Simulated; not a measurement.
A first try at a test of scalar relativity of AlH (charge +1), using the program through its Python package.

Script `x2c.py`:
```python
# -*- coding: utf-8 -*-
import warnings

import dft as az
import numpy as np

FUNCTIONAL = 'hf'
CHARGE = 1

warnings.simplefilter('ignore', az.DeckWarning)

alh = az.Crystal.molecule().atom('Al', (0.0, 0.0, 0.0))

job = (
    alh.calculation()
    .functional(FUNCTIONAL)
    .charge(CHARGE)
    .spin('collinear', total=1)
    .forces()
)
sets = {'none': 'cc-pVTZ', 'scalar': 'cc-pVTZ-DK'}
found = {kind: job.basis(gaussian=basis).pseudopotentials(relativity=kind).run(threads=1).report for kind, basis in sets.items()}
for kind, each in found.items():
    dipole = 4.803205 * np.linalg.norm(each['charge_distribution']['dipole_moment_e_ang'])
    print(f'{kind:7s} E = {each["free_energy_ev"]:.4f} eV  dipole {dipole:.3f} D  largest force component {np.abs(each["forces_ev_ang"]).max():.4f} eV/A')
print(f'relativity lowers the total energy by {found["none"]["free_energy_ev"] - found["scalar"]["free_energy_ev"]:.3f} eV')
```

Running `python x2c.py` prints:
```text
Traceback (most recent call last):
  File "x2c.py", line 22, in <module>
    found = {kind: job.basis(gaussian=basis).pseudopotentials(relativity=kind).run(threads=1).report for kind, basis in sets.items()}
                   ~~~~~~~~~~~~~~~~~~~~~~~~~~~~~~~~~~~~~~~~~~~~~~~~~~~~~~~~~~~~~~~^^^^^^^^^^^
  ...
dft.GaussianBasisError: a molecule whose nuclei and cores have a total charge of 13 cannot have a net charge of 1 together with 1 unpaired electrons
```
(Library frames cut from the traceback.)

What is wrong, and how is it mended?

The fault: an atom is missing. Mended:

```diff
--- before
+++ after
@@ -11,3 +11,7 @@
 
-alh = az.Crystal.molecule().atom('Al', (0.0, 0.0, 0.0))
+alh = (
+    az.Crystal.molecule()
+    .atom('Al', (0.0, 0.0, 0.0))
+    .atom('H', (0.0, 0.0, 1.615))
+)
```

The mended script runs so:

Output of `python x2c.py`:
```text
none    E = -6590.4891 eV  dipole 0.814 D  largest force component 0.2068 eV/A
scalar  E = -6602.3307 eV  dipole 0.804 D  largest force component 0.1977 eV/A
relativity lowers the total energy by 11.842 eV
```

Total energies depend on the basis set; only differences at equal settings carry meaning. The geometry is a force-field or estimated start, not a minimum of this method. The basis set changes with the Hamiltonian (a set recontracted for scalar relativity), and most of the change in the total lies in the cores. The run takes the species as open-shell (spin multiplicity 2), which needn't be its ground state. An ion's dipole depends on the origin; the program takes it about the centre of nuclear charge. It ran for 0.8 s on 1 thread of Arm Neoverse V1 (shared host), peak memory 0.15 GiB.
